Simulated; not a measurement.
# IrSe2: what a guessed cell relaxes into

Where does this trial cell of IrSe2 go when cell and atoms are let free?

Computed with an electronic-structure code (DFT PBE, scalar-relativistic, plane waves, PAW, unless a step's input says otherwise).

## 1. The structure to begin with

Symmetry: Fm-3m, No. 225, cubic system. Conventional cell: a = 6.467 Å, b = 6.467 Å, c = 6.467 Å, α = 90.00°, β = 90.00°, γ = 90.00°. Ir (site symmetry m-3m) is surrounded by 8 Se at 2.80 Å. Around Se (site symmetry -43m) lie 4 Ir at 2.80 Å.

Structure file:

```cif
data_structure
_symmetry_space_group_name_H-M 'Fm-3m'
_symmetry_Int_Tables_number 225
_cell_length_a 6.4672
_cell_length_b 6.4672
_cell_length_c 6.4672
_cell_angle_alpha 90.000
_cell_angle_beta 90.000
_cell_angle_gamma 90.000
_cell_volume 270.49
loop_
_atom_site_label
_atom_site_type_symbol
_atom_site_symmetry_multiplicity
_atom_site_Wyckoff_symbol
_atom_site_fract_x
_atom_site_fract_y
_atom_site_fract_z
_atom_site_occupancy
Ir1 Ir 4 a 0.00000 0.00000 0.00000 1
Se1 Se 8 c 0.25000 0.75000 0.75000 1
```

A structure generator made this guess: random cell by space group and Wyckoff sites (Fm-3m, No. 225). The dimensions are guesses.

## 2. Probe: one point on a coarse mesh

Contents of input.yaml:

```yaml
crystal:
  lattice:
    - [0.0, 3.23359225, 3.23359225]
    - [3.23359225, 0.0, 3.23359225]
    - [3.23359225, 3.23359225, 0.0]
  atoms:
    - { symbol: Ir, position: [0.0, 0.0, 0.0], spin: 1.0 }
    - { symbol: Se, position: [0.25, 0.25, 0.25] }
    - { symbol: Se, position: [0.75, 0.75, 0.75] }
basis:
  ecutwfc: 420
kpoints:
  mp_grid: { grid: [6, 6, 6] }
hamiltonian:
  xc: pbe
scf:
  occupations: { method: gaussian, width: 0.1 }
  lower_state_search: "off"
output:
  forces: true
  stress: true
  eigenvalues: true
  populations: true
magnetization:
  spin_polarized: true
```

Started as:

```sh
> dft run input.yaml --threads 1 --pin off --max-ram 2560MiB --backend cpu --events-out ev --progress --plain --runs-dir out
```

The log of the run (excerpt; [...] marks lines left out):

```text
Warning: RAYON_NUM_THREADS=1 ignored (pool sized by the plan → 1); use --threads N
[...]
Pseudopotentials: kind: paw
Pseudopotential: Ir, paw, valence charge 17, recommended cutoff 420 eV (normal), Ir.paw
Pseudopotential: Se, paw, valence charge 16, recommended cutoff 420 eV (normal), Se.paw
Functional definition: PBE
[...]
Crystal: 3 atoms, lattice volume = 67.622 Å³
Basis set: ecut = 420 eV, 1363 PW (Γ), exchange–correlation on 64×64×64 points (8 copies of the dense FFT grid, shifted against one another)
Bands: 30, of which v1, the nominal top of the filled ones, is band 25 counted from 1 (24 counted from 0)
Symmetry: 48 space group operations
Space group: Fm-3m (ITA 225), of the structure as read, at distance tolerance 4.1e-5 Å
Magnetic group: BNS 225.116 (UNI 1618), of the structure as read, at distance tolerance 4.1e-5 Å
k-points: 16 of 216
[...]
Starting moments: Σ|m| = 1 μB on 1 of 3 sites
[...]
SCF iter   1: F=—  HF=-22873.345486 eV  |F-HF|=—  |Δ(HF+E_count)|=         —  Δρ=4.17e-2 (↑2.04e-2 ↓4.17e-2)  dr2=2.64e0  dr2_m=3.34e-1  M=0.111 μB ∫|m|=0.284 μB  β_m=0.30  ethr=3.10e-3  ⟨swp⟩=4.9  Hψ=3304  notcnv=0
[...]
spin-set hold released at iteration 7 (site moments contracting): the magnetisation degrees of freedom join the quasi-Newton model from the next iteration; the mixer history was flushed
[...]
SCF iter  15: F=-22873.029321 eV  HF=-22873.029321 eV  |F-HF|=4.37e-11  |Δ(HF+E_count)|=   1.27e-9  Δρ=2.07e-7 (↑2.07e-7 ↓1.89e-7)  dr2=4.99e-12  dr2_m=2.34e-11  M=0.000 μB ∫|m|=0.000 μB  ethr=1.00e-12  ⟨swp⟩=1.0  Hψ=2790  notcnv=0
WARN: the starting moments were not kept: the SCF closed with an absolute magnetisation of 7.8e-6 μB, where they sum to 1 μB in size (1 site). That is at most 0.1 of that sum. Measured as dr2_m measures the in/out step, that magnetisation stands 6.2e-12 eV from none, at or under the [...]
SCF converged after 15 iterations
Magnetization: 0.0000 μB (24.5000 up, 24.5000 down)
Absolute magnetization: 0.0000 μB (∫|ρ↑−ρ↓|, with the PAW one-centre terms)
Spin contamination: 0.0000 ħ² per cell (⟨S²⟩ above its minimum at these occupations)
Per-site moments (μB) at R_I (Å): [(2.5262117857268724e-6, 1.1551538765169487), (3.931816407750204e-7, 1.1551538765169487), (3.931816408367933e-7, 1.1551538765169487)]
Free energy (F): -22873.029321 eV
[...]
E sigma→0 (E₀):  -22873.024895 eV
Entropy (-TS):   -0.008853 eV (-2.951 meV/atom)
Fermi energy:    11.538348 eV
[...]
--- Forces (eV/Å), atoms counted from 1 ---
  atom   1  Ir    -0.00000000     0.00000000     0.00000000
  atom   2  Se    -0.00000000     0.00000000    -0.00000000
  atom   3  Se    -0.00000000     0.00000000     0.00000000
[...]
--- Stress (GPa, compression-positive) ---
      -14.041112       0.000000       0.000000
        0.000000     -14.041112      -0.000000
       -0.000000       0.000000     -14.041112
  P = ⅓ Tr σ = -14.0411 GPa (-140.411 kbar)
--- Band table (eV; the first three rows and the last of 32) ---
[...]
--- Löwdin populations: 3 sites ---
  site symbol       q [e]    m [muB]
     0     Ir     16.6299     0.0000
     1     Se     16.0757     0.0000
     2     Se     16.0757     0.0000
  spilling = 0.004466 (of n_electrons = 49.000000)
```

It took 3.4 s on 1 thread of Intel Xeon 6975P-C (Granite Rapids), shared host; peak memory 0.36 GiB.

By site:

```tsv
atom	Löwdin electrons
Ir1	16.63
Se2	16.08
Se3	16.08
```

The Löwdin counts miss 0.22 of the 49 electrons, which the atomic orbitals do not span, so they are no charges.

From the probe: pressure -14.0 GPa, largest force 0.00 eV/Å, gap on this mesh none (metal). A guess like this is first relaxed loosely on the coarse mesh.

## 3. Rough relaxation on the coarse mesh

input.yaml, as its differences from that of step 2:

```diff
@@ -25 +25,6 @@
   spin_polarized: true
+relax:
+  adjacent_minimum: "off"
+  f_tol: 0.04
+  max_steps: 70
+  cell: { stress_tol: 0.4 }
```

Started as:

```sh
> dft run input.yaml --threads 1 --pin off --max-ram 2560MiB --backend cpu --events-out ev --progress --plain --runs-dir out
```

The log of the run (excerpt; [...] marks lines left out):

```text
Warning: RAYON_NUM_THREADS=1 ignored (pool sized by the plan → 1); use --threads N
[...]
[... 4 set-up lines as earlier in the session ...]
[...]
Crystal: 3 atoms, lattice volume = 67.622 Å³
Basis set: ecut = 420 eV, 1363 PW (Γ), exchange–correlation on 64×64×64 points (8 copies of the dense FFT grid, shifted against one another)
Bands: 30, of which v1, the nominal top of the filled ones, is band 25 counted from 1 (24 counted from 0)
[... 2 set-up lines as earlier in the session ...]
Magnetic group: BNS 225.116 (UNI 1618), of the structure as read, at distance tolerance 4.1e-5 Å
k-points: 16 of 216
[...]
Starting moments: Σ|m| = 1 μB on 1 of 3 sites
[...]
WARN: the starting moments were not kept: the SCF closed with an absolute magnetisation of 7.9e-6 μB, where they sum to 1 μB in size (1 site). That is at most 0.1 of that sum. Measured as dr2_m measures the in/out step, that magnetisation stands 6.4e-12 eV from none, at or under the [...]
        0.260808       0.000000       0.000000
        0.000000       0.260808       0.000000
        0.000000       0.000000       0.260808
  P = ⅓ Tr σ = 0.2608 GPa (2.608 kbar)
--- Band table (eV; the first three rows and the last of 32) ---
[...]
--- Relaxed structure (2 steps of the walk, 2 accepted, 1 SCFs on fresh bases) ---
  F+E_penalty+E_count = -22873.51089867 eV   max|allowed force component| = 3.701e-17 eV/Å   (the final SCF, on the basis selected at the relaxed cell)
  cell:  # Å, volume = 58.0434 Å³
    - [-1.1209818472370299e-33, 3.073082072082633, 3.073082072082633]
    - [3.073082072082633, 3.5667604230269114e-34, 3.073082072082633]
    - [3.073082072082633, 3.073082072082633, 1.7833802115134564e-33]
  atoms:
    - { symbol: Ir, position: [1.7735666548412533e-33, -1.6345931483051848e-33, -1.436059567539373e-33] }
    - { symbol: Se, position: [0.24999999999999997, 0.24999999999999997, 0.24999999999999997] }
    - { symbol: Se, position: [0.7499999999999999, 0.7499999999999999, 0.7499999999999999] }
--- Löwdin populations: 3 sites ---
  site symbol       q [e]    m [muB]
     0     Ir     16.6572     0.0000
     1     Se     16.0391    -0.0000
     2     Se     16.0391    -0.0000
  spilling = 0.005399 (of n_electrons = 49.000000)
```

Wall time 7.1 s (1 thread of Intel Xeon 6975P-C (Granite Rapids), shared host); peak memory 0.38 GiB.

The steps of the relaxation:

| step | E - E(step 1) (eV/cell) | largest force component (eV/Å) | pressure (GPa) | volume (Å³) |
| --- | --- | --- | --- | --- |
| 1 | 0.0000 | 0.0000 | -14.04 | 67.62 |
| 2 | -0.4837 | 0.0000 | 0.24 | 58.04 |
| 3 | -0.4816 | 0.0000 | 0.26 | 58.04 |

Step 1 is the start. Step 3 repeats the geometry before it on a plane-wave basis chosen anew for that cell, so its energy need not be comparable with the rows above.

Lengths and angles in the start's conventional setting:

|  | before | after | change |
| --- | --- | --- | --- |
| a (Å) | 6.467 | 6.146 | -5.0 % |
| b (Å) | 6.467 | 6.146 | -5.0 % |
| c (Å) | 6.467 | 6.146 | -5.0 % |
| volume (Å³/atom) | 22.54 | 19.35 | -14.2 % |
| shortest distance (Å) | 2.800 | 2.661 | -5.0 % |
| space group (0.01 Å) | Fm-3m | Fm-3m | same |

The run keeps the 48 symmetry operations of the start, so it could not have lowered the symmetry.

By site:

```tsv
atom	Löwdin electrons
Ir1	16.66
Se2	16.04
Se3	16.04
```

The Löwdin counts miss 0.26 of the 49 electrons, which the atomic orbitals do not span, so they are no charges.

[end of part 1 of 2]
